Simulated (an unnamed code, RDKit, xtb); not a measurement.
**C4H5F3O: which of the isomers drawn lies lowest?**

Which of a sample of isomers of C4H5F3O is the most stable in the gas at 298.15 K, and what are its properties? The sample is small against all isomers, and the most stable one of this formula need not be in it.

Plan: many cheap relaxations first (GFN2-xTB), then density-functional screening, relaxation at r2SCAN-D4/def2-SVP, vibrations (at GFN2-xTB) and a final energy. The numbers are computed, not measured.

### 1 Drawing up candidates

Isomers were taken from a list of plausible structures; this is a sample, not all of them. That gives 14 candidates.

```
label                         SMILES     spin
 c116              FC[C@@H]1OCC1(F)F  singlet
 c158            C[C@H](F)O/C(F)=C\F  singlet
 c217  F[C@@H]1C[C@@H](F)[C@@H](F)O1  singlet
 c359         FC(F)[C@@H]1OC[C@@H]1F  singlet
 c432                CO/C=C\C(F)(F)F  singlet
 c478              C=C(F)O[C@H](F)CF  singlet
 c483                C=C(C)OC(F)(F)F  singlet
 c599              FC[C@]1(C(F)F)CO1  singlet
 c604                  F/C=C/COC(F)F  singlet
 c727         FC(F)[C@@H]1CO[C@@H]1F  singlet
 c735                CO/C(=C/F)C(F)F  singlet
 c866              FCC1(CF)O[C@@H]1F  singlet
 c906                  O=CCCC(F)(F)F  singlet
 c950                  OCCC(F)=C(F)F  singlet
```

Candidates are built by distance geometry, with a force field where one applies, in up to four conformers (letters a to d).

Q: Predict the outcome of this search (final energies at CCSD(T)/def2-SVP + MP2/def2-TZVPP - MP2/def2-SVP).

| quantity | value |
| --- | --- |
| lowest structure found | O=CCCC(F)(F)F, singlet |
| next finalist | F[C@@H]1C[C@@H](F)[C@@H](F)O1, singlet, 10.1 kcal/mol higher in G |
| share at equilibrium, among the finalists | 100.0 % |

The search ends on `O=CCCC(F)(F)F`. The margin of 10.1 kcal/mol over the next finalist is beyond the usual error of the last level; it says nothing of structures that weren't ranked. r2SCAN-D4/def2-SVP, r2SCAN-D4/def2-SVP, relaxed, HF/def2-SVP and MP2/def2-SVP already put its bonding pattern lowest among the structures in one piece; GFN2-xTB and HF/STO-3G favour the singlet F[C@@H]1C[C@@H](F)[C@@H](F)O1. 17 minima inside the window were never screened. Lowest found is not proven lowest: the search is finite, and each finalist counts with one conformer. Only 14 drawn patterns were tried, so whole families of isomers are missing, and the result ranks this sample alone. The lowest isomer need not be the one that is made and kept in a bottle, which depends on barriers.

Hardware: 87 of the runs behind this (inputs of 13 atoms) on 4 threads of Arm Neoverse V2. One program was a development build of the unnamed code.
